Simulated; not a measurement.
# Cd32Te31: the cost of one run

Program: an electronic-structure code, PAW, plane waves. These are calculated values, not measurements.

### 1 Starting point

63 atoms (32 Cd, 31 Te); a = 12.979 Å, b = 12.979 Å, c = 12.979 Å, α = 90.00°, β = 90.00°, γ = 90.00°. All atoms were shaken off their sites by about 0.02 Å along each axis. Defect site 1: (0.625, 0.625, 0.625).

The runs, in order: (2) PBEsol relaxation at the single k point (¼, ¼, ¼), on 1 × NVIDIA H100 80GB HBM3 with 11 threads of AMD EPYC 7R13; (3) HSE06 single point at the single k point (¼, ¼, ¼), on 1 × NVIDIA H100 80GB HBM3 with 11 threads of AMD EPYC 7R13; (4) r²SCAN single point at the single k point (¼, ¼, ¼), on 1 × NVIDIA H100 80GB HBM3 with 11 threads of AMD EPYC 7R13.

### 2 PBEsol relaxation in the fixed cell

in.yaml

```yaml
crystal:
  lattice:
    - [12.978554, 0.000000, 0.000000]
    - [0.000000, 12.978554, 0.000000]
    - [0.000000, 0.000000, 12.978554]
  atoms:
    - { symbol: Cd, position: [0.001000, 0.999184, 0.999505] }
    - { symbol: Cd, position: [0.999082, 0.998613, 0.500024] }
    - { symbol: Cd, position: [0.000558, 0.501782, 0.997139] }
    - { symbol: Cd, position: [0.001250, 0.498439, 0.498078] }
    - { symbol: Cd, position: [0.500210, 0.002487, 0.999218] }
    - { symbol: Cd, position: [0.500624, 0.000730, 0.498216] }
    - { symbol: Cd, position: [0.498059, 0.501045, 0.998924] }
    - { symbol: Cd, position: [0.497622, 0.502081, 0.497930] }
    - { symbol: Cd, position: [0.248781, 0.251609, 0.001339] }
    - { symbol: Cd, position: [0.250393, 0.247878, 0.500020] }
    - { symbol: Cd, position: [0.250492, 0.750079, 0.999468] }
    - { symbol: Cd, position: [0.248897, 0.752928, 0.499916] }
    - { symbol: Cd, position: [0.751981, 0.248051, 0.999332] }
    - { symbol: Cd, position: [0.750644, 0.251173, 0.500775] }
    - { symbol: Cd, position: [0.749214, 0.750573, 0.997914] }
    - { symbol: Cd, position: [0.750450, 0.749898, 0.497777] }
    - { symbol: Cd, position: [0.249957, 0.001898, 0.249321] }
    - { symbol: Cd, position: [0.251723, 0.001063, 0.747608] }
    - { symbol: Cd, position: [0.249233, 0.501387, 0.249792] }
    - { symbol: Cd, position: [0.250767, 0.502783, 0.751157] }
    - { symbol: Cd, position: [0.749190, 0.001287, 0.248059] }
    - { symbol: Cd, position: [0.748185, 0.999345, 0.750304] }
    - { symbol: Cd, position: [0.752742, 0.496075, 0.249861] }
    - { symbol: Cd, position: [0.746717, 0.499290, 0.749799] }
    - { symbol: Cd, position: [0.000045, 0.250951, 0.251176] }
    - { symbol: Cd, position: [0.999754, 0.250367, 0.749803] }
    - { symbol: Cd, position: [0.001115, 0.751693, 0.249583] }
    - { symbol: Cd, position: [0.002011, 0.750439, 0.750179] }
    - { symbol: Cd, position: [0.500332, 0.252197, 0.248778] }
    - { symbol: Cd, position: [0.499683, 0.252295, 0.748533] }
    - { symbol: Cd, position: [0.504709, 0.750819, 0.249404] }
    - { symbol: Cd, position: [0.500186, 0.751709, 0.751397] }
    - { symbol: Te, position: [0.124165, 0.124955, 0.122625] }
    - { symbol: Te, position: [0.125699, 0.126670, 0.624635] }
    - { symbol: Te, position: [0.124024, 0.624782, 0.125851] }
    - { symbol: Te, position: [0.124357, 0.626832, 0.627594] }
    - { symbol: Te, position: [0.623836, 0.127297, 0.124169] }
    - { symbol: Te, position: [0.624748, 0.125473, 0.625873] }
    - { symbol: Te, position: [0.623861, 0.625166, 0.127180] }
    - { symbol: Te, position: [0.375977, 0.372617, 0.124345] }
    - { symbol: Te, position: [0.374213, 0.374265, 0.626196] }
    - { symbol: Te, position: [0.374321, 0.875351, 0.122865] }
    - { symbol: Te, position: [0.374146, 0.873773, 0.626216] }
    - { symbol: Te, position: [0.876403, 0.376478, 0.124390] }
    - { symbol: Te, position: [0.872062, 0.377892, 0.624206] }
    - { symbol: Te, position: [0.875902, 0.875510, 0.126803] }
    - { symbol: Te, position: [0.873873, 0.873983, 0.624504] }
    - { symbol: Te, position: [0.374285, 0.126036, 0.371411] }
    - { symbol: Te, position: [0.373598, 0.126267, 0.875313] }
    - { symbol: Te, position: [0.371921, 0.623807, 0.375886] }
    - { symbol: Te, position: [0.374980, 0.624702, 0.877796] }
    - { symbol: Te, position: [0.874247, 0.126569, 0.373148] }
    - { symbol: Te, position: [0.875433, 0.127771, 0.875187] }
    - { symbol: Te, position: [0.877301, 0.620976, 0.374168] }
    - { symbol: Te, position: [0.877134, 0.626410, 0.872212] }
    - { symbol: Te, position: [0.127119, 0.375014, 0.376370] }
    - { symbol: Te, position: [0.124998, 0.376563, 0.875243] }
    - { symbol: Te, position: [0.124704, 0.876890, 0.375304] }
    - { symbol: Te, position: [0.125224, 0.875202, 0.874890] }
    - { symbol: Te, position: [0.625952, 0.375743, 0.374277] }
    - { symbol: Te, position: [0.627085, 0.375776, 0.874004] }
    - { symbol: Te, position: [0.625037, 0.876523, 0.377352] }
    - { symbol: Te, position: [0.625199, 0.874968, 0.876566] }
  symmetry: { detect: false }
kpoints:
  mp_grid: { grid: [1, 1, 1], shift: [0.25, 0.25, 0.25] }
hamiltonian:
  xc: pbesol
total_charge: 2
scf:
  occupations: { method: fermi_dirac, width: 0.01 }
relax:
  f_tol: 0.03
  max_steps: 80
  escape_saddle: false
  adjacent_minimum: "off"
output:
  forces: true
  eigenvalues: true
  populations: true
  charged_corrections: { epsilon: 10.2 }
```

The run is started by

```bash
dft run in.yaml --threads 11 --pin off --max-ram 161500MiB --runs-dir r --events-out ev --progress --plain --backend cuda --devices 0, --max-vram 75GiB
```

What time and memory should one allow on 1 × NVIDIA H100 80GB HBM3 with 11 threads of AMD EPYC 7R13, shared host?

About 11 s, with a peak of 1.8 GiB on the host.
